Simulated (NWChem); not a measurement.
Species: ethylene glycol (C₂H₆O₂); SMILES OCCO

```xyz
10

O     -0.5831    -1.3076    -0.1812
C      0.5992    -0.6760     0.2547
C      0.5553     0.7329    -0.2941
O     -0.5948     1.3990     0.1348
H     -0.7096    -2.1191     0.3178
H      0.6451    -0.6296     1.3599
H      1.5076    -1.1991    -0.1046
H      1.4342     1.2977     0.0561
H      0.6160     0.6830    -1.4015
H     -1.3174     0.7746    -0.0138
```
Atoms are numbered in this order, from 1.

All runs: NWChem. Pople sets run with spherical d functions. Structure relaxed at the PBE0/def2-SVP level. GIAO values for the isolated, static molecule; σ is the absolute isotropic shielding, δ = σ(reference) − σ with the isolated reference molecule computed at the same levels (13C: tetramethylsilane, 1H: tetramethylsilane, 17O: water).

For level B3LYP/6-311G**:

| Property | Value |
|---|---|
| δ C3 (ppm) | 64.9 |
| δ H5 (ppm) | 0.03 |
| δ H7 (ppm) | 3.69 |
| δ H9 (ppm) | 3.94 |

**Question.** How do the values read with level PBE/pcSseg-1 instead?

**Answer.** 
* **δ C3 (ppm)**: 66.5
* **δ H5 (ppm)**: 0.15
* **δ H7 (ppm)**: 3.86
* **δ H9 (ppm)**: 4.12
